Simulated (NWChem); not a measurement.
## Ionisation of bromotrifluoromethane (CBrF3)

SMILES: FC(F)(F)Br
```xyz
5

F      1.2957    -0.5533     1.0725
C      0.8140     0.0419     0.0000
F      1.2957    -0.5533    -1.0725
F      1.2001     1.3019     0.0000
Br    -1.1145    -0.0574     0.0000
```
Charge 0, spin multiplicity 1.

All runs are NWChem calculations. The geometry was optimised at PBE0/def2-SVP, a minimum by its harmonic frequencies.

Basis set: def2-TZVP. −ε marks an orbital energy of the parent.

The Hamiltonian is non-relativistic. B3LYP has NWChem's definition, with VWN1-RPA local correlation.

For the first vertical ionisation energy, −ε(HOMO) of B3LYP gives 8.90 eV and −ε(HOMO) of PBE0 gives 9.16 eV. What do −ε(HOMO) of BP86, −ε(HOMO) of PBE, −ε(HOMO) of HF give?

−ε(HOMO) of BP86: 7.84 eV; −ε(HOMO) of PBE: 7.73 eV; −ε(HOMO) of HF: 12.41 eV.
